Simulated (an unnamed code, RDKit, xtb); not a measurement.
# C3H9PSSi2: which of the isomers drawn lies lowest?

A sample of isomers of C3H9PSSi2 is drawn. Aim: find which of them has the lowest free energy at 298.15 K, then its properties. The sample is small against all isomers, and the most stable one of this formula need not be in it.

The funnel: GFN2-xTB relaxations, single points with a density functional, relaxations at PBE0-D3(BJ)/def2-SVP, harmonic vibrations (at GFN2-xTB), and a last energy at a higher level. All values are calculated.

## (1) Drawing up candidates

Isomers were taken from a list of plausible structures; this is a sample, not all of them. That gives 4 candidates.

```
label                 SMILES     spin
 c276   C#C[Si@H](P)[SiH2]SC  singlet
 c567  C=C[Si@]1(P)C[SiH2]S1  singlet
 c679   C#C[SiH2][Si@H](P)SC  singlet
 c973   C#C[SiH2]S[Si@H](C)P  singlet
```

Candidates are built by distance geometry, with a force field where one applies, in up to four conformers (letters a to d).

## (2) Cheap relaxation of all starts

All 16 starts are relaxed the same way. One of them, c679a (taken from a list of plausible isomers, embedded by distance geometry and MMFF94), in full:

start.xyz

```xyz
16
c679a
C     -2.274588    -0.150579    -1.246498
C     -1.666481     0.119047    -0.270813
C      4.358668     1.279186     1.973170
P      2.271919    -1.323388    -0.107878
S      2.727394     0.846295     2.620930
Si    -0.742058     0.411421     1.347779
Si     1.566173     0.544433     0.869224
H     -2.825036    -0.377277    -2.147320
H     -1.221438     1.697137     1.939448
H     -1.011418    -0.678653     2.336964
H      1.811378     1.653349    -0.049465
H      1.212191    -1.495281    -1.089383
H      1.692369    -2.274933     0.846631
H      4.743342     0.466189     1.366682
H      4.247640     2.214592     1.365862
H      4.994897     1.521490     2.829095
```

Started as:

```sh
$ xtb start.xyz --gfn 2 --opt
```

The program printed, cut to the lines that bear on the results:

```text
* xtb version 6.7.1
[...]
          :  # basis functions                  61          :
[...]
          :  # electrons                        40          :
[...]
          :  Hamiltonian                  GFN2-xTB          :
[...]
          :  net charge                          0          :
          :  unpaired electrons                  0          :
[...]
   *** convergence criteria satisfied after 16 iterations ***
[...]
   *** GEOMETRY OPTIMIZATION CONVERGED AFTER 27 ITERATIONS ***
[...]
   *** convergence criteria satisfied after 3 iterations ***
[...]
         ::                     SUMMARY                     ::
         :::::::::::::::::::::::::::::::::::::::::::::::::::::
         :: total energy             -20.162350641776 Eh    ::
         :: gradient norm              0.000907285673 Eh/a0 ::
         :: HOMO-LUMO gap              3.469076602585 eV    ::
         ::.................................................::
         :: SCC energy               -20.436576617749 Eh    ::
         :: -> isotropic ES            0.033887876918 Eh    ::
         :: -> anisotropic ES         -0.006711316719 Eh    ::
         :: -> anisotropic XC          0.013826969664 Eh    ::
         :: -> dispersion             -0.014689457461 Eh    ::
         :: repulsion energy           0.274225975973 Eh    ::
         :: add. restraining           0.000000000000 Eh    ::
         :: total charge               0.000000000000 e     ::
         :::::::::::::::::::::::::::::::::::::::::::::::::::::
[...]
        20        2.0000           -0.3648138              -9.9271 (HOMO)
        21                         -0.2373275              -6.4580 (LUMO)
[...]
     #   Z          covCN         q      C6AA      α(0)
     1   6          1.910    -0.075    33.149     9.298
     2   6          1.862    -0.135    34.951     9.549
     3   6          3.746    -0.029    21.153     6.561
     4  15          2.884    -0.281   173.466    23.667
     5  16          1.845    -0.390   158.240    21.173
     6  14          3.652     0.407    99.827    19.155
     7  14          3.651     0.437    99.083    19.084
     8   1          0.928     0.080     1.980     2.200
     9   1          0.918    -0.075     4.750     3.409
    10   1          0.917    -0.066     4.517     3.324
    11   1          0.915    -0.073     4.713     3.396
    12   1          0.977     0.024     2.665     2.551
    13   1          0.977     0.030     2.576     2.508
    14   1          0.925     0.047     2.356     2.400
[...]
     #   Z sym  total        # sym  WBO       # sym  WBO       # sym  WBO
 ---------------------------------------------------------------------------
     1   6      3.972 --     2      2.907     8      0.966
     2   6      3.944 --     1      2.907     6      0.949
     3   6      3.980 --     5      1.012    15      0.988    16      0.983
                            14      0.977
     4  15      3.117 --    12      0.985    13      0.974     7      0.954
     5  16      2.069 --     3      1.012     7      0.912
     6  14      3.681 --     2      0.949     9      0.884    10      0.881
                             7      0.758
     7  14      3.636 --     4      0.954     5      0.912    11      0.865
                             6      0.758
     8   1      0.993 --     1      0.966
     9   1      0.994 --     6      0.884
    10   1      0.995 --     6      0.881
[...]
molecular dipole:
                 x           y           z       tot (Debye)
 q only:       -0.966       0.241      -0.282
   full:       -0.429      -0.043      -0.593       1.865
molecular quadrupole (traceless):
[...]
          | TOTAL ENERGY              -20.162350641776 Eh   |
          | GRADIENT NORM               0.000907285673 Eh/α |
          | HOMO-LUMO GAP               3.469076602585 eV   |
           -------------------------------------------------
[...]
```

## (3) What the search left

16 of the 16 relaxations converged; 1 ended on a minimum already found. 15 distinct structures remain:

```
label  start           SMILES after     spin  energy (kcal/mol)
c567c  drawn  C=C[Si@]1(P)C[SiH2]S1  singlet                0.0
c567b  drawn  C=C[Si@]1(P)C[SiH2]S1  singlet                0.3
c567a  drawn  C=C[Si@]1(P)C[SiH2]S1  singlet                0.8
c973d  drawn   C#C[SiH2]S[Si@H](C)P  singlet                9.9
c973c  drawn   C#C[SiH2]S[Si@H](C)P  singlet               11.2
c973a  drawn   C#C[SiH2]S[Si@H](C)P  singlet               11.4
c973b  drawn   C#C[SiH2]S[Si@H](C)P  singlet               11.5
c679a  drawn   C#C[SiH2][Si@H](P)SC  singlet               33.8
c276d  drawn   C#C[Si@H](P)[SiH2]SC  singlet               34.5
c276b  drawn   C#C[Si@H](P)[SiH2]SC  singlet               34.6
c679d  drawn   C#C[SiH2][Si@H](P)SC  singlet               34.6
c276c  drawn   C#C[Si@H](P)[SiH2]SC  singlet               34.7
c679c  drawn   C#C[SiH2][Si@H](P)SC  singlet               34.9
c679b  drawn   C#C[SiH2][Si@H](P)SC  singlet               34.9
c276a  drawn   C#C[Si@H](P)[SiH2]SC  singlet               35.1
```

## (4) Screening with a density functional

A choice of the minima (the low ones first, few conformers of a pattern, up to a cap) and the lowest that fell apart get a single point at r2SCAN-D4/def2-SVP on the tight-binding geometry, and one at HF/STO-3G for comparison. The lowest singlets are also tried as triplets at the same geometry (label ending in t). Within 30 kcal/mol but not screened, among others: c567a, c973a, c973b. The first, c567c:

input.yaml

```yaml
crystal:
  periodic: [false, false, false]
  atoms:
    - {symbol: C, position_ang: [0.382079, -0.725359, -1.605627]}
    - {symbol: C, position_ang: [1.065138, -0.914314, -0.488977]}
    - {symbol: C, position_ang: [2.382342, 1.436008, 1.205723]}
    - {symbol: P, position_ang: [-1.049435, 1.209157, 1.418184]}
    - {symbol: S, position_ang: [1.640704, -0.915752, 2.785184]}
    - {symbol: Si, position_ang: [0.923247, 0.200790, 1.030907]}
    - {symbol: Si, position_ang: [3.145045, 0.626921, 2.755290]}
    - {symbol: H, position_ang: [-0.312594, 0.093599, -1.713834]}
    - {symbol: H, position_ang: [0.482449, -1.370481, -2.464443]}
    - {symbol: H, position_ang: [1.744074, -1.755282, -0.422684]}
    - {symbol: H, position_ang: [-1.668127, 0.059062, 1.875525]}
    - {symbol: H, position_ang: [-1.508517, 1.016175, 0.128448]}
    - {symbol: H, position_ang: [3.049357, 1.443657, 0.347619]}
    - {symbol: H, position_ang: [2.058564, 2.461443, 1.368459]}
    - {symbol: H, position_ang: [4.454861, 0.034430, 2.532572]}
    - {symbol: H, position_ang: [3.058605, 1.437137, 3.959312]}
basis:
  gaussian:
    orbitals: def2-SVP
hamiltonian:
  xc: {name: r2SCAN}
  dispersion: d4
scf:
  lower_state_search: "off"
```

Started as:

```sh
$ dft run input.yaml --threads 4 --pin off --max-ram 7830MiB --events-out events.jsonl --progress --plain --runs-dir runs
```

The program printed, cut to the lines that bear on the results:

```text
Warning: RAYON_NUM_THREADS=4 ignored (pool sized by the plan → 4); use --threads N
Functional definition: r2SCAN
  name "r2SCAN"
[...]
1800 factors; their error is unknown
[...]
mean field -39119.92718325 eV, -1437.6308075455 hartree, gradient 5.5e-6 eV, S^2 0.000000; 0 other end points of the search recorded, 0 dependent functions left out
reference -39119.92719578 eV, -1437.6308080060 hartree; 43, 43 occupied and 116, 116 virtual orbitals, 1800 factors
Total energy: -39120.07600252 eV, -1437.6362765528 hartree
Checks for a lower state left out: stability, starts, cluster_reference, orbital_swaps, neighbouring_geometries, increment
```

Wall time 3.9 s (4 threads of Arm Neoverse V1, shared host); peak memory 0.24 GiB.

Relative energies in kcal/mol, each column from its lowest structure that stays in one piece:

```
 label                 SMILES     spin  GFN2-xTB  HF/STO-3G  r2SCAN-D4/def2-SVP
 c567b  C=C[Si@]1(P)C[SiH2]S1  singlet       0.3        0.0                 0.0
 c567c  C=C[Si@]1(P)C[SiH2]S1  singlet       0.0        1.7                 2.6
 c973c   C#C[SiH2]S[Si@H](C)P  singlet      11.2       25.1                29.8
 c973d   C#C[SiH2]S[Si@H](C)P  singlet       9.9       26.1                30.4
c567bt  C=C[Si@]1(P)C[SiH2]S1  triplet         –          –                93.3
c973ct   C#C[SiH2]S[Si@H](C)P  triplet         –          –               140.3
```

Measured from c567b, GFN2-xTB misplaces c973d by 21 kcal/mol against r2SCAN-D4/def2-SVP, so minima dropped on its energies alone could hide the lowest isomer.

## (5) Refinement at PBE0-D3(BJ)/def2-SVP

3 candidates are relaxed at PBE0-D3(BJ)/def2-SVP (chosen among the lowest in one piece, one conformer a pattern, with other spins of them). The first, c567b:

input.yaml

```yaml
crystal:
  periodic: [false, false, false]
  atoms:
    - {symbol: C, position_ang: [-1.533346, -1.719525, 0.377388]}
    - {symbol: C, position_ang: [-0.876108, -0.605105, 0.654777]}
    - {symbol: C, position_ang: [0.396295, 1.293750, -1.610794]}
    - {symbol: P, position_ang: [2.260006, 0.587562, 1.228866]}
    - {symbol: S, position_ang: [1.264636, -1.494646, -1.788846]}
    - {symbol: Si, position_ang: [0.675405, -0.033267, -0.249916]}
    - {symbol: Si, position_ang: [0.855524, 0.182003, -3.090681]}
    - {symbol: H, position_ang: [-2.409928, -2.026893, 0.927179]}
    - {symbol: H, position_ang: [-1.208702, -2.376330, -0.413302]}
    - {symbol: H, position_ang: [-1.214357, 0.029556, 1.463626]}
    - {symbol: H, position_ang: [2.213942, -0.603893, 1.929081]}
    - {symbol: H, position_ang: [3.327444, 0.158691, 0.460287]}
    - {symbol: H, position_ang: [-0.624543, 1.665200, -1.645979]}
    - {symbol: H, position_ang: [1.045885, 2.158982, -1.499673]}
    - {symbol: H, position_ang: [2.069612, 0.571483, -3.791348]}
    - {symbol: H, position_ang: [-0.256410, -0.138950, -3.972498]}
basis:
  gaussian:
    orbitals: def2-SVP
hamiltonian:
  xc: {name: PBE0}
  dispersion: d3bj
scf:
  lower_state_search: off
relax:
  f_tol: 0.006
```

Started as:

```sh
$ dft run input.yaml --threads 4 --pin off --max-ram 7830MiB --events-out events.jsonl --progress --plain --runs-dir runs
```

The program printed:

```text
Warning: RAYON_NUM_THREADS=4 ignored (pool sized by the plan → 4); use --threads N
The last accepted step is kept in runs//last_step.txt (removed where the run ends without a failure and the disk answers)
Functional definition: PBE0
  name "PBE0"
  parameter a = 0.25
  parameter kappa = 0.804
  parameter beta = 0.06672455060314922
  exchange = (1 - a)*pbe_x(kappa = kappa, mu = beta*pi^2/3) + a*exact_x
  correlation = pbe_c(beta = beta)
these checks for a lower state are left out or cut short: stability, starts, cluster_reference, orbital_swaps, neighbouring_geometries, increment
1682 factors; integrals over basis functions are off by at most 3.6e-4 eV
mean field evaluation 1: about -39099.1528 eV, gradient 5.5e1 eV
mean field evaluation 2: about -39096.3164 eV, gradient 6.2e1 eV
mean field evaluation 4: about -39106.9751 eV, gradient 2.9e0 eV
mean field evaluation 8: about -39107.0165 eV, gradient 8.4e-2 eV
mean field evaluation 16: about -39107.0165 eV, gradient 8.9e-6 eV
mean field -39107.01653541 eV, -1437.1563499883 hartree, gradient 8.7e-6 eV, S^2 0.000000; 0 other end points of the search recorded, 0 dependent functions left out
the calculation of the forces begins
reference -39107.01656914 eV, -1437.1563512279 hartree; 43, 43 occupied and 116, 116 virtual orbitals, 1682 factors
relax step   1: F+E_penalty+E_count = -39107.54651557 eV  Δ(F+E_penalty+E_count) = +0.000e0 eV  max|allowed force component| = 1.766e0 eV/Å  Δτ_max = 0.0000 Å  (15 SCF iters, accepted)
these checks for a lower state are left out or cut short: stability, starts, cluster_reference, orbital_swaps, neighbouring_geometries, increment
1682 factors; integrals over basis functions are off by at most 3.8e-4 eV
mean field -39107.11815339 eV, -1437.1600843804 hartree, gradient 1.1e-6 eV, S^2 0.000000; 0 other end points of the search recorded, 0 dependent functions left out
the calculation of the forces begins
reference -39107.11818699 eV, -1437.1600856152 hartree; 43, 43 occupied and 116, 116 virtual orbitals, 1682 factors
relax step   2: F+E_penalty+E_count = -39107.65613866 eV  Δ(F+E_penalty+E_count) = -1.096e-1 eV  max|allowed force component| = 8.419e-1 eV/Å  Δτ_max = 0.1447 Å  (19 SCF iters, accepted)
these checks for a lower state are left out or cut short: stability, starts, cluster_reference, orbital_swaps, neighbouring_geometries, increment
1682 factors; integrals over basis functions are off by at most 3.8e-4 eV
mean field evaluation 32: about -39107.2092 eV, gradient 1.6e-6 eV
mean field -39107.20919333 eV, -1437.1634300363 hartree, gradient 1.6e-6 eV, S^2 0.000000; 0 other end points of the search recorded, 0 dependent functions left out
the calculation of the forces begins
reference -39107.20922706 eV, -1437.1634312761 hartree; 43, 43 occupied and 116, 116 virtual orbitals, 1682 factors
relax step   3: F+E_penalty+E_count = -39107.74489461 eV  Δ(F+E_penalty+E_count) = -8.876e-2 eV  max|allowed force component| = 2.864e-1 eV/Å  Δτ_max = 0.0885 Å  (19 SCF iters, accepted)
[... from here on, the SCF cycles and remarks between the steps are left out ...]
relax step   4: F+E_penalty+E_count = -39107.74664763 eV  Δ(F+E_penalty+E_count) = -1.753e-3 eV  max|allowed force component| = 2.843e-1 eV/Å  Δτ_max = 0.1915 Å  (18 SCF iters, accepted)
relax step   5: F+E_penalty+E_count = -39107.75675683 eV  Δ(F+E_penalty+E_count) = -1.011e-2 eV  max|allowed force component| = 2.192e-1 eV/Å  Δτ_max = 0.1168 Å  (20 SCF iters, accepted)
relax step   6: F+E_penalty+E_count = -39107.76062557 eV  Δ(F+E_penalty+E_count) = -3.869e-3 eV  max|allowed force component| = 8.622e-2 eV/Å  Δτ_max = 0.0334 Å  (21 SCF iters, accepted)
relax step   7: F+E_penalty+E_count = -39107.76405112 eV  Δ(F+E_penalty+E_count) = -3.426e-3 eV  max|allowed force component| = 7.177e-2 eV/Å  Δτ_max = 0.0801 Å  (20 SCF iters, accepted)
relax step   8: F+E_penalty+E_count = -39107.75832272 eV  Δ(F+E_penalty+E_count) = +5.728e-3 eV  max|allowed force component| = 1.975e-1 eV/Å  Δτ_max = 0.0560 Å  (20 SCF iters, rejected (line search))
relax step   9: F+E_penalty+E_count = -39107.76589457 eV  Δ(F+E_penalty+E_count) = -1.843e-3 eV  max|allowed force component| = 1.649e-2 eV/Å  Δτ_max = 0.0273 Å  (21 SCF iters, accepted)
relax step  10: F+E_penalty+E_count = -39107.76717202 eV  Δ(F+E_penalty+E_count) = -1.277e-3 eV  max|allowed force component| = 1.279e-1 eV/Å  Δτ_max = 0.0974 Å  (19 SCF iters, accepted)
relax step  11: F+E_penalty+E_count = -39107.76842156 eV  Δ(F+E_penalty+E_count) = -1.250e-3 eV  max|allowed force component| = 6.987e-2 eV/Å  Δτ_max = 0.0339 Å  (21 SCF iters, accepted)
relax step  12: F+E_penalty+E_count = -39107.76930121 eV  Δ(F+E_penalty+E_count) = -8.797e-4 eV  max|allowed force component| = 1.347e-2 eV/Å  Δτ_max = 0.0253 Å  (21 SCF iters, accepted)
relax step  13: F+E_penalty+E_count = -39107.76950322 eV  Δ(F+E_penalty+E_count) = -2.020e-4 eV  max|allowed force component| = 1.567e-2 eV/Å  Δτ_max = 0.0352 Å  (21 SCF iters, accepted)
relax step  14: F+E_penalty+E_count = -39107.76967753 eV  Δ(F+E_penalty+E_count) = -1.743e-4 eV  max|allowed force component| = 1.155e-2 eV/Å  Δτ_max = 0.0115 Å  (14 SCF iters, accepted)
relax step  15: F+E_penalty+E_count = -39107.76973595 eV  Δ(F+E_penalty+E_count) = -5.842e-5 eV  max|allowed force component| = 8.193e-3 eV/Å  Δτ_max = 0.0069 Å  (13 SCF iters, accepted)
relax step  16: F+E_penalty+E_count = -39107.76978731 eV  Δ(F+E_penalty+E_count) = -5.136e-5 eV  max|allowed force component| = 1.538e-2 eV/Å  Δτ_max = 0.0126 Å  (14 SCF iters, accepted)
relax step  17: F+E_penalty+E_count = -39107.76984861 eV  Δ(F+E_penalty+E_count) = -6.130e-5 eV  max|allowed force component| = 1.277e-2 eV/Å  Δτ_max = 0.0296 Å  (21 SCF iters, accepted)
relax step  18: F+E_penalty+E_count = -39107.76987270 eV  Δ(F+E_penalty+E_count) = -2.408e-5 eV  max|allowed force component| = 1.241e-2 eV/Å  Δτ_max = 0.0140 Å  (14 SCF iters, accepted)
relax step  19: F+E_penalty+E_count = -39107.76989693 eV  Δ(F+E_penalty+E_count) = -2.423e-5 eV  max|allowed force component| = 6.622e-3 eV/Å  Δτ_max = 0.0082 Å  (13 SCF iters, accepted)
relax step  20: F+E_penalty+E_count = -39107.76990531 eV  Δ(F+E_penalty+E_count) = -8.383e-6 eV  max|allowed force component| = 9.994e-3 eV/Å  Δτ_max = 0.0049 Å  (13 SCF iters, accepted)
these checks for a lower state are left out or cut short: stability, starts, cluster_reference, orbital_swaps, neighbouring_geometries, increment
1682 factors; integrals over basis functions are off by at most 3.8e-4 eV
mean field -39107.23269099 eV, -1437.1642935595 hartree, gradient 7.7e-7 eV, S^2 0.000000; 0 other end points of the search recorded, 0 dependent functions left out
the calculation of the forces begins
reference -39107.23272480 eV, -1437.1642948018 hartree; 43, 43 occupied and 116, 116 virtual orbitals, 1682 factors
relax step  21: F+E_penalty+E_count = -39107.76991131 eV  Δ(F+E_penalty+E_count) = -6.000e-6 eV  max|allowed force component| = 4.400e-3 eV/Å  Δτ_max = 0.0010 Å  (12 SCF iters, accepted)
Total energy: -39107.76994512 eV, -1437.1840372844 hartree
Atom 0 at    -1.542659    -1.711019     0.327878 Å, force     0.001260    -0.000341     0.001033 eV/Å
Atom 1 at    -0.900457    -0.569164     0.599439 Å, force    -0.002892     0.000934     0.000801 eV/Å
Atom 2 at     0.443137     1.304319    -1.560408 Å, force    -0.000246     0.000270     0.000888 eV/Å
Atom 3 at     2.178767     0.532113     1.328236 Å, force     0.001136    -0.000716    -0.000840 eV/Å
Atom 4 at     1.318580    -1.560202    -1.678389 Å, force     0.000065    -0.000255     0.001142 eV/Å
Atom 5 at     0.673215    -0.047512    -0.252323 Å, force    -0.000163    -0.000882    -0.001798 eV/Å
Atom 6 at     0.829630     0.109680    -2.970835 Å, force     0.004400     0.001970    -0.001227 eV/Å
Atom 7 at    -2.466808    -1.995207     0.843361 Å, force     0.000618     0.000577    -0.001263 eV/Å
Atom 8 at    -1.161668    -2.407999    -0.427891 Å, force     0.000170    -0.000058     0.000123 eV/Å
Atom 9 at    -1.312458     0.101359     1.366624 Å, force     0.001189    -0.000517    -0.000229 eV/Å
Atom 10 at     2.399161    -0.819338     1.734925 Å, force     0.000351     0.000296     0.000719 eV/Å
Atom 11 at     3.268816     0.535943     0.405345 Å, force    -0.001376    -0.000280     0.000717 eV/Å
Atom 12 at    -0.570201     1.732248    -1.581828 Å, force     0.000090     0.000738     0.000022 eV/Å
Atom 13 at     1.175917     2.121940    -1.479251 Å, force    -0.000414    -0.000719    -0.000964 eV/Å
Atom 14 at     1.989105     0.508345    -3.822888 Å, force    -0.002809    -0.000612     0.002004 eV/Å
Atom 15 at    -0.336724    -0.186886    -3.853829 Å, force    -0.001380    -0.000404    -0.001128 eV/Å
Dipole moment:    -0.224985     0.212777    -0.015769 e Å
Checks for a lower state left out: stability, starts, cluster_reference, orbital_swaps, neighbouring_geometries, increment
```

It took 75 s on 4 threads of Arm Neoverse V1, shared host; peak memory 0.47 GiB.

Energy change by step (eV): 0.0000, -0.1096, -0.1984, -0.2001, -0.2102, -0.2141, -0.2175, -0.2118, -0.2194, -0.2207, -0.2219, -0.2228, -0.2230, -0.2232, -0.2232, -0.2233, -0.2233, -0.2234, -0.2234, -0.2234, -0.2234.

After the run. Bond lengths: C1–C2 1.338 Å, C2–Si6 1.864 Å, C3–Si6 1.895 Å, P4–Si6 2.258 Å, S5–Si6 2.177 Å, C3–Si7 1.888 Å, S5–Si7 2.167 Å, C1–H8 1.096 Å, C1–H9 1.096 Å, C2–H10 1.099 Å, P4–H11 1.428 Å, P4–H12 1.428 Å, C3–H13 1.100 Å, C3–H14 1.101 Å, Si7–H15 1.493 Å, Si7–H16 1.493 Å. Some angles: C1–C2–Si6 123.5°, C2–Si6–C3 114.4°, C2–Si6–P4 108.4°, C2–Si6–S5 110.8°, C3–Si6–P4 112.4°, C3–Si6–S5 94.6°, P4–Si6–S5 116.1°, Si6–C3–Si7 92.3°, Si6–S5–Si7 77.8°, C3–Si7–S5 95.1°.

(Part 1 of 2 ends here.)
